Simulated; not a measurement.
# Cd4SeS3: a closer look at a trial structure

Aim: for this structure of Cd4SeS3, locate the band edges and the effective masses and see how the gap depends on the level of theory.

Computed with an electronic-structure code (DFT PBE, scalar-relativistic, plane waves, PAW, unless a step names another level, unless a step's input says otherwise).

1 further run of the same task is left out (set aside as unsound or not needed). Runs told in other sessions of the task aren't counted.

## (1) Starting point

Symmetry: P3m1, No. 156, trigonal system. Conventional cell: a = 4.241 Å, b = 4.241 Å, c = 13.827 Å, α = 90.00°, β = 90.00°, γ = 120.00°. Around Cd (site symmetry 3m) lie 4 S at 2.57 to 2.58 Å. Cd (site symmetry 3m) is surrounded by 3 S at 2.58 Å and 1 Se at 2.69 Å. Cd (site symmetry 3m) has 1 S at 2.57 Å and 3 Se at 2.64 Å in its first shell of neighbours. Se (site symmetry 3m) has 4 Cd at 2.64 to 2.69 Å in its first shell of neighbours. S (site symmetry 3m) has 4 Cd at 2.57 to 2.58 Å in its first shell of neighbours.

Coordinates:

```xyz
8
Lattice="4.2415 0.0000 0.0000 -2.1207 3.6732 0.0000 0.0000 0.0000 13.8270" Properties=species:S:1:pos:R:3 pbc="T T T"
Cd    0.0000    2.4488    0.0660
Cd    0.0000    2.4488    6.8343
Cd    2.1207    1.2244    3.4503
Cd    2.1207    1.2244   10.5145
Se    0.0000    2.4488    9.5200
S     0.0000    2.4488    2.6386
S     2.1207    1.2244    6.0233
S     2.1207    1.2244   13.0807
```

It is the end of an earlier relaxation with the same method, from a generated guess; it is a trial structure. At a tolerance of 0.02 Å it has space group P3m1 (No. 156); it has 26.93 Å³/atom, an uncorrected energy of -0.65 eV/atom over the elements and, on its mesh, gap 0.74 eV.

## (2) Band edges anywhere in the zone

Contents of input.yaml:

```yaml
crystal:
  lattice:
    - [4.2414692135, 0.0, 0.0]
    - [-2.1207346068, 3.6732200883, 0.0]
    - [0.0, 0.0, 13.8270021]
  atoms:
    - { symbol: Cd, position: [0.3333333333, 0.6666666667, 0.004775] }
    - { symbol: Cd, position: [0.3333333333, 0.6666666667, 0.494274] }
    - { symbol: Cd, position: [0.6666666667, 0.3333333333, 0.249536] }
    - { symbol: Cd, position: [0.6666666667, 0.3333333333, 0.760434] }
    - { symbol: Se, position: [0.3333333333, 0.6666666667, 0.688505] }
    - { symbol: S, position: [0.3333333333, 0.6666666667, 0.190831] }
    - { symbol: S, position: [0.6666666667, 0.3333333333, 0.435619] }
    - { symbol: S, position: [0.6666666667, 0.3333333333, 0.946027] }
basis:
  ecutwfc: 420
kpoints:
  mp_grid: { grid: [6, 6, 2] }
  band_path: { path: [VBM, CBM], npoints: 2 }
hamiltonian:
  xc: pbe
scf:
  occupations: { method: gaussian, width: 0.02 }
output:
  forces: false
  stress: false
  eigenvalues: true
checkpoint:
  read: start.run
  write: ck
  compress: false
  write_wavefunctions: false
  write_every: 100000
```

Run with:

```sh
$ dft run input.yaml --threads 4 --pin off --max-ram 8192MiB --backend cpu --events-out ev --progress --plain --runs-dir out
```

Log, shortened:

```text
Warning: checkpoint.read: basis.xc_grid differs: saved 2, current 1 (points along each axis for each point of the dense box; where the key is left out runs that use forces, runs that use the stress, dielectric runs by a finite field, finite-displacement phonons, runs of [...]
Warning: RAYON_NUM_THREADS=4 ignored (pool sized by the plan → 4); use --threads N
[...]
Pseudopotentials: kind: paw
Pseudopotential: Cd, paw, valence charge 20, recommended cutoff 420 eV (normal), Cd.paw
Pseudopotential: Se, paw, valence charge 16, recommended cutoff 420 eV (normal), Se.paw
Pseudopotential: S, paw, valence charge 6, recommended cutoff 420 eV (normal), S.paw
Functional definition: PBE
[...]
Crystal: 8 atoms, lattice volume = 215.423 Å³
Basis set: ecut = 420 eV, 4193 PW (Γ)
Bands: 69, of which v1, the nominal top of the filled ones, is band 57 counted from 1 (56 counted from 0)
Symmetry: 6 space group operations
Space group: P3m1 (ITA 156), of the structure as read, at distance tolerance 6.0e-5 Å
k-points: 14 of 72 (time reversal used)
[...]
SCF iter   1: F=—  HF=-41198.237611 eV  |F-HF|=—  |Δ(HF+E_count)|=         —  Δρ=2.94e-6  dr2=2.34e-8  ethr=1.23e-7  ⟨swp⟩=3.1  Hψ=6179  notcnv=0
[...]
SCF iter   3: F=-41198.237367 eV  HF=-41198.237367 eV  |F-HF|=4.58e-9  |Δ(HF+E_count)|=   1.63e-8  Δρ=7.48e-7  dr2=2.39e-9  ethr=8.19e-12  ⟨swp⟩=1.0  Hψ=2321  notcnv=0
[...]
NSCF: frozen V_eff on 34 k-points
NSCF: frozen V_eff on 34 k-points
NSCF: frozen V_eff on 18 k-points
NSCF: frozen V_eff on 4 k-points
NSCF: frozen V_eff on 4 k-points
NSCF: frozen V_eff on 4 k-points
NSCF: frozen V_eff on 4 k-points
NSCF: frozen V_eff on 4 k-points
NSCF: frozen V_eff on 3 k-points
SCF converged after 3 iterations
Free energy (F): -41198.237367 eV
[...]
E sigma→0 (E₀):  -41198.237367 eV
Fermi energy:    6.961571 eV
[...]
--- Band table (eV; the first three rows and the last of 14) ---
[...]
```

It took 13 s on 4 threads of Intel Xeon Platinum 8375C at 2.90GHz (Ice Lake), shared host; peak memory 0.79 GiB.

start.run is the saved state of the run that this one goes on from.

## (3) Levels beside the edges

Changes to input.yaml since step 2:

```diff
@@ -18,3 +18,2 @@
   mp_grid: { grid: [6, 6, 2] }
-  band_path: { path: [VBM, CBM], npoints: 2 }
 hamiltonian:
@@ -27,2 +26,35 @@
   eigenvalues: true
+  eigenstates:
+    kpoints:
+      - [0.0, 0.0, 0.0]
+      - [0.013501016, -0.006750508, 0.0]
+      - [-0.013501016, 0.006750508, 0.0]
+      - [0.0, 0.011692223, 0.0]
+      - [0.0, -0.011692223, 0.0]
+      - [0.0, 0.0, 0.044012715]
+      - [0.0, 0.0, -0.044012715]
+      - [0.00954666, 0.00349432, 0.0]
+      - [-0.00954666, -0.00349432, 0.0]
+      - [0.00954666, -0.00477333, 0.031121689]
+      - [-0.00954666, 0.00477333, -0.031121689]
+      - [0.0, 0.00826765, 0.031121689]
+      - [0.0, -0.00826765, -0.031121689]
+      - [0.007794815, 0.0028531, 0.025410753]
+      - [-0.007794815, -0.0028531, -0.025410753]
+      - [0.0, 0.0, 0.0]
+      - [0.013501016, -0.006750508, 0.0]
+      - [-0.013501016, 0.006750508, 0.0]
+      - [0.0, 0.011692223, 0.0]
+      - [0.0, -0.011692223, 0.0]
+      - [0.0, 0.0, 0.044012715]
+      - [0.0, 0.0, -0.044012715]
+      - [0.00954666, 0.00349432, 0.0]
+      - [-0.00954666, -0.00349432, 0.0]
+      - [0.00954666, -0.00477333, 0.031121689]
+      - [-0.00954666, 0.00477333, -0.031121689]
+      - [0.0, 0.00826765, 0.031121689]
+      - [0.0, -0.00826765, -0.031121689]
+      - [0.007794815, 0.0028531, 0.025410753]
+      - [-0.007794815, -0.0028531, -0.025410753]
+    e_range: [-2.242779, 2.242779]
 checkpoint:
```

Run with:

```sh
$ dft run input.yaml --threads 4 --pin off --max-ram 8192MiB --backend cpu --events-out ev --progress --plain --runs-dir out
```

Log, shortened:

```text
[...]
NSCF: frozen V_eff on 30 k-points
SCF converged after 3 iterations
Free energy (F): -41198.237367 eV
[...]
E sigma→0 (E₀):  -41198.237367 eV
Fermi energy:    6.961571 eV
[...]
--- Band table (eV; the first three rows and the last of 14) ---
[...]
```

Wall time 8.5 s (4 threads of Intel Xeon Platinum 8375C at 2.90GHz (Ice Lake), shared host); peak memory 0.8 GiB.

The search puts the valence top at k = (0.000, 0.000, 0.000) and the conduction bottom at (0.000, 0.000, 0.000), 0.74 eV apart.

Curvature masses (electron masses; step 0.02 1/Å; n/a where the band is flat or the point is no extremum):

```csv
carrier,band,x,y,z,[110],[101],[011],[111]
hole,57,1.28,1.28,6.66,1.28,2.15,2.15,1.75
hole,56,0.12,0.12,6.66,0.12,0.23,0.23,0.17
electron,58,0.10,0.10,0.10,0.10,0.10,0.10,0.10
```

Spin-orbit coupling is left out. With atoms this heavy it can split or remix the bands at the edges, so these masses can change.

(Part 1 of 3 ends here.)
